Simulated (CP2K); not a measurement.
**CH4MoO2S2 (SMILES C[O][Mo]([OH])(=[S])=[S]) at 3 levels**

Aim: a comparison of 3 runs (GFN2-xTB, PM6, GFN1-xTB) of CH4MoO2S2. 

Program for the calculation: CP2K 2026.2.

3 further runs of the same task are left out: 1 that didn't finish, 2 set aside as unsound or not needed.

### 1 The system as given

CH4MoO2S2: 10 atoms, total charge 0, spin state singlet. SMILES: `C[O][Mo]([OH])(=[S])=[S]`. The shape comes from a force field and isn't a relaxed structure. This is one conformer, not always the lowest.

Bond lengths: C1–O2 1.462 Å, O2–Mo3 2.031 Å, Mo3–O4 2.124 Å, Mo3–S5 2.027 Å, Mo3–S6 2.075 Å, C1–H7 1.069 Å, C1–H8 1.125 Å, C1–H9 1.129 Å, O4–H10 0.987 Å. Some angles: C1–O2–Mo3 105.9°, O2–Mo3–O4 109.9°, O2–Mo3–S5 110.5°, O2–Mo3–S6 109.6°, O4–Mo3–S5 109.8°, O4–Mo3–S6 106.9°, S5–Mo3–S6 110.0°, O2–C1–H7 107.9°, O2–C1–H8 106.5°, O2–C1–H9 105.7°.

### 2 A single-point energy at GFN2-xTB (run 1)

File run.inp:

```
&GLOBAL
  PROJECT_NAME run
  RUN_TYPE ENERGY
  PRINT_LEVEL HIGH
&END

&FORCE_EVAL
  METHOD Quickstep
  &DFT
    &QS
      METHOD XTB
      EPS_DEFAULT 1.0E-10
      &XTB
        GFN_TYPE TBLITE
        &TBLITE
          METHOD GFN2
        &END
        CHECK_ATOMIC_CHARGES F
      &END
    &END
    &POISSON
      PERIODIC NONE
      POISSON_SOLVER ANALYTIC
    &END
    &SCF
      SCF_GUESS ATOMIC
      EPS_SCF 1.0E-06
      MAX_SCF 90
      ADDED_MOS 2
      EPS_DIIS 0.01
      &DIAGONALIZATION
        ALGORITHM STANDARD
      &END
      &MIXING
        METHOD BROYDEN_MIXING
        ALPHA 0.4
      &END
      &SMEAR ON
        METHOD FERMI_DIRAC
        ELECTRONIC_TEMPERATURE [K] 300
      &END
    &END
    &PRINT
      &MOMENTS
        PERIODIC F
        REFERENCE COM
        MAX_MOMENT 1
      &END
      &MO ON
        ENERGIES T
        OCCUPATION_NUMBERS T
        NDIGITS 6
        &EACH
          QS_SCF 0
        &END
        ADD_LAST NUMERIC
      &END
      &HIRSHFELD OFF
      &END
    &END
  &END
  &SUBSYS
    &CELL
      ABC 15.2 17 15.8
      PERIODIC NONE
    &END
    &COORD
      C      0.074100    -1.597400     0.241900
      O     -1.124100    -0.764500     0.158800
      Mo    -0.465800     1.156500     0.138600
      O      1.400500     1.270700    -0.868100
      S     -1.815700     2.360400    -0.776500
      S     -0.143200     1.802200     2.084200
      H     -0.235900    -2.598400     0.454700
      H      0.600200    -1.498100    -0.747000
      H      0.692800    -1.158600     1.077600
      H      1.100200     0.976100    -1.761300
    &END
    &TOPOLOGY
      &CENTER_COORDINATES
      &END
    &END
  &END
&END
```

Started as:

```
$ OMP_NUM_THREADS=1 cp2k.psmp -i run.inp -o run.out
```

Standard output:

```text
CP2K| version string:                                       CP2K version 2026.2
[...]
 GLOBAL| Method name                                                        CP2K
[...]
 GLOBAL| Run type                                                         ENERGY
[...]
                             - Atoms:                                         10
[...]
                             - Spherical basis functions:                     43
[...]
 Number of electrons:                                                         38
[...]
  *** SCF run converged in    28 steps ***
[...]
  Fermi energy:                                                -0.36721646361943
[...]
 TB_DIPOLE| Moment [Debye]          1.55524532      -3.45826289      -1.38036283
 TB_DIPOLE| Derivative [a.u.]       0.00000000       0.00000000       0.00000000
[...]
 ENERGY| Total FORCE_EVAL ( QS ) energy [hartree]            -20.934910340255577
 *** WARNING in force_env_methods.F:472 :: To print the stress tensor ***
 *** switch on the virial evaluation with the keyword: STRESS_TENSOR  ***
[...]
```

Run time: 0.43 s. Hardware: 1 thread of Arm Neoverse V1, shared host.

### 3 A single-point energy at PM6 (run 2)

File run.inp:

```
&GLOBAL
  PROJECT run
  RUN_TYPE ENERGY
  PRINT_LEVEL MEDIUM
&END
&FORCE_EVAL
  METHOD QS
  &DFT
    &QS
      METHOD PM6
      EPS_DEFAULT 1.0E-10
      &SE
        &COULOMB
          CUTOFF [angstrom] 50
          RC_RANGE [angstrom] 0
        &END
        &EXCHANGE
          CUTOFF [angstrom] 50
          RC_RANGE [angstrom] 0
        &END
      &END
    &END
    &POISSON
      PERIODIC NONE
      POISSON_SOLVER ANALYTIC
    &END
    # self-consistent field
    &SCF
      SCF_GUESS ATOMIC
      EPS_SCF 1.0E-06
      MAX_SCF 100
      &DIAGONALIZATION
        ALGORITHM STANDARD
      &END
      &MIXING
        METHOD DIRECT_P_MIXING
        ALPHA 0.4
      &END
    &END
    # extra output
    &PRINT
      &MOMENTS
        PERIODIC F
        REFERENCE COM
        MAX_MOMENT 1
      &END
      &MO ON
        ENERGIES T
        OCCUPATION_NUMBERS T
        NDIGITS 6
        &EACH
          QS_SCF 0
        &END
        ADD_LAST NUMERIC
      &END
      &HIRSHFELD OFF
      &END
    &END
  &END
  # structure
  &SUBSYS
    &CELL
      ABC 13.2 15 13.8
      PERIODIC NONE
    &END
    &COORD
      C      6.881700     6.021600     6.980450
      O      5.683500     6.854500     6.897350
      Mo     6.341800     8.775500     6.877150
      O      8.208100     8.889700     5.870450
      S      4.991900     9.979400     5.962050
      S      6.664400     9.421200     8.822750
      H      6.571700     5.020600     7.193250
      H      7.407800     6.120900     5.991550
      H      7.500400     6.460400     7.816150
      H      7.907800     8.595100     4.977250
    &END
  &END
&END
```

Started as:

```
$ OMP_NUM_THREADS=1 cp2k.psmp -i run.inp -o run.out
```

Standard output:

```text
CP2K| version string:                                       CP2K version 2026.2
[...]
 GLOBAL| Method name                                                        CP2K
[...]
 GLOBAL| Run type                                                         ENERGY
[...]
                             - Atoms:                                         10
[...]
                             - Spherical basis functions:                     43
[...]
 Number of electrons:                                                         38
[...]
     1 P_Mix/Diag. 0.40E+00    0.0     1.79766614       -40.6782784073 -4.07E+01
[...]
    24 DIIS/Diag.  0.19E-06    0.0     0.00000072       -47.8960588728 -3.72E-12
  *** SCF run converged in    24 steps ***
  Core-core repulsion energy [eV]:                           2942.21808234563287
  Core Hamiltonian energy [eV]:                             -2125.04713872034154
  Two-electron integral energy [eV]:                        -4240.97797365685983
  Electronic energy [eV]:                                   -4245.53612554877145
  Total energy [eV]:                                        -1303.31804320313836
  Atomic reference energy [eV]:                              1300.26532735842966
  Heat of formation [kcal/mol]:                               -70.39730533166481
[...]
 SE_DIPOLE| Moment [Debye]         -0.27593933       1.38165837       0.84374238
 SE_DIPOLE| Derivative [a.u.]       0.00000000       0.00000000       0.00000000
 ENERGY| Total FORCE_EVAL ( QS ) energy [hartree]            -47.896058872769075
[...]
```

Wall time 0.3 s (1 thread of Arm Neoverse V1, shared host).

### 4 Energy and forces at GFN1-xTB (run 3)

File run.inp:

```
&FORCE_EVAL
  METHOD QS
  &DFT
    &QS
      METHOD XTB
      EPS_DEFAULT 1.0E-10
      &XTB
        GFN_TYPE 1
        CHECK_ATOMIC_CHARGES F
      &END XTB
    &END QS
    &POISSON
      PERIODIC NONE
      POISSON_SOLVER ANALYTIC
    &END POISSON
    &SCF
      SCF_GUESS ATOMIC
      EPS_SCF 1.0E-06
      MAX_SCF 100
      &DIAGONALIZATION
        ALGORITHM STANDARD
      &END DIAGONALIZATION
      &MIXING
        METHOD BROYDEN_MIXING
        ALPHA 0.2
        NBUFFER 8
      &END MIXING
    &END SCF
    &PRINT
      &MOMENTS
        PERIODIC F
        REFERENCE COM
        MAX_MOMENT 1
      &END MOMENTS
      &MO ON
        ENERGIES T
        OCCUPATION_NUMBERS T
        NDIGITS 6
        &EACH
          QS_SCF 0
        &END EACH
        ADD_LAST NUMERIC
      &END MO
      &HIRSHFELD OFF
      &END HIRSHFELD
    &END PRINT
  &END DFT
  &SUBSYS
    &CELL
      ABC 15.2 17 15.8
      PERIODIC NONE
    &END CELL
    &COORD
      C      7.881700     7.021600     7.980450
      O      6.683500     7.854500     7.897350
      Mo     7.341800     9.775500     7.877150
      O      9.208100     9.889700     6.870450
      S      5.991900    10.979400     6.962050
      S      7.664400    10.421200     9.822750
      H      7.571700     6.020600     8.193250
      H      8.407800     7.120900     6.991550
      H      8.500400     7.460400     8.816150
      H      8.907800     9.595100     5.977250
    &END COORD
  &END SUBSYS
  &PRINT
    &FORCES ON
    &END FORCES
  &END PRINT
&END FORCE_EVAL

&GLOBAL
  PROJECT run
  RUN_TYPE ENERGY_FORCE
  PRINT_LEVEL MEDIUM
&END GLOBAL
```

Started as:

```
$ OMP_NUM_THREADS=1 cp2k.psmp run.inp > run.out
```

Standard output:

```text
CP2K| version string:                                       CP2K version 2026.2
[...]
 GLOBAL| Method name                                                        CP2K
[...]
 GLOBAL| Run type                                                   ENERGY_FORCE
[...]
                             - Atoms:                                         10
[...]
                             - Spherical basis functions:                     47
[...]
 Number of electrons:                                                         38
[...]
     1 NoMix/Diag. 0.20E+00    0.0     1.81756216       -22.4664253758 -2.25E+01
[...]
    84 Broy./Diag. 0.20E+00    0.0     0.00000058       -23.1967642122 -4.15E-06
  *** SCF run converged in    84 steps ***
[...]
 TB_DIPOLE| Moment [Debye]          0.55672698      -1.78055405      -0.92486461
 TB_DIPOLE| Derivative [a.u.]       0.00000000       0.00000000       0.00000000
[...]
 ENERGY| Total FORCE_EVAL ( QS ) energy [hartree]            -23.196763693394225
[...]
```

Wall time 0.47 s (1 thread of Arm Neoverse V1, shared host).

### 5 Overview of the runs

| run | level | iteration cap | cell | energy (Eh) | dipole moment (D) | HOMO energy (eV) | wall time |
| --- | --- | --- | --- | --- | --- | --- | --- |
| 1 | GFN2-xTB | 90 | (15.2, 17, 15.8) | -20.934910 | 4.04 | -11.09 | 0.43 s |
| 2 | PM6 | 100 | (13.2, 15, 13.8) | -47.896059 | 1.64 | -8.44 | 0.3 s |
| 3 | GFN1-xTB | 100 | (15.2, 17, 15.8) | -23.196764 | 2.08 | -11.68 | 0.47 s |

### 6 Results

```
                                        quantity          value
                             run 3: total energy   -23.19676 Eh
run 3: dipole moment (from atomic charges alone)         2.08 D
                              run 3: HOMO energy      -11.68 eV
                        run 3: dispersion energy  -13.62 kJ/mol
                 run 3: largest force on an atom     6.807 eV/Å
```

In words: The dipole moment (its size) runs from 1.64 D (PM6) to 4.04 D (GFN2-xTB). Some of these are taken from atomic charges alone. Force-field and semi-empirical energies have zeros of their own, so their totals don't compare. All runs together took 1.2 s, the longest 0.47 s.
